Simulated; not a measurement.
# MoPd: the cost of one run

Program: an electronic-structure code. Level of theory: DFT PBE, scalar-relativistic, plane waves, PAW. These are calculated values, not measurements.

## 1. The system as given

Symmetry: P6_3mc, No. 186, hexagonal system. The conventional cell has a = 3.356 Å, b = 3.356 Å, c = 5.451 Å, α = 90.00°, β = 90.00°, γ = 120.00°. Mo (site symmetry 3m) is surrounded by 4 Pd at 2.04 to 2.05 Å. Pd (site symmetry 3m) has 4 Mo at 2.04 to 2.05 Å in its first shell of neighbours.

Structure file:

```xyz
4
Lattice="3.3557 0.0000 0.0000 -1.6779 2.9061 0.0000 0.0000 0.0000 5.4514" Properties=species:S:1:pos:R:3 pbc="T T T"
Mo    0.0000    1.9374    2.0443
Mo    1.6779    0.9687    4.7700
Pd    0.0000    1.9374    0.0000
Pd    1.6779    0.9687    2.7257
```

The cell is invented: species swapped into a database cell of GaN (P6_3mc, No. 186), with Pd on the Ga sites and Mo on the N sites. Lengths come from tabulated atomic sizes and are only a guess.

## 2. The guess as it stands, on a coarse mesh

The input, input.yaml:

```yaml
crystal:
  lattice:
    - [3.35570283, 0.0, 0.0]
    - [-1.67785141, 2.9061239, 0.0]
    - [0.0, 0.0, 5.45143485]
  atoms:
    - { symbol: Mo, position: [0.33333333, 0.66666667, 0.375] }
    - { symbol: Mo, position: [0.66666667, 0.33333333, 0.875] }
    - { symbol: Pd, position: [0.33333333, 0.66666667, 0.0] }
    - { symbol: Pd, position: [0.66666667, 0.33333333, 0.5] }
basis:
  ecutwfc: 420
kpoints:
  mp_grid: { grid: [6, 6, 4] }
hamiltonian:
  xc: pbe
scf:
  occupations: { method: gaussian, width: 0.1 }
  lower_state_search: "off"
output:
  forces: true
  stress: true
  eigenvalues: true
```

Command:

```
$ dft run input.yaml --threads 1 --pin off --max-ram 2560MiB --backend cpu --events-out ev --progress --plain --runs-dir out
```

**Question.** How long does this run take on 1 thread of Arm Neoverse N1, shared host, and how much memory does it need?

About 5.9 s, with a peak of 0.3 GiB.
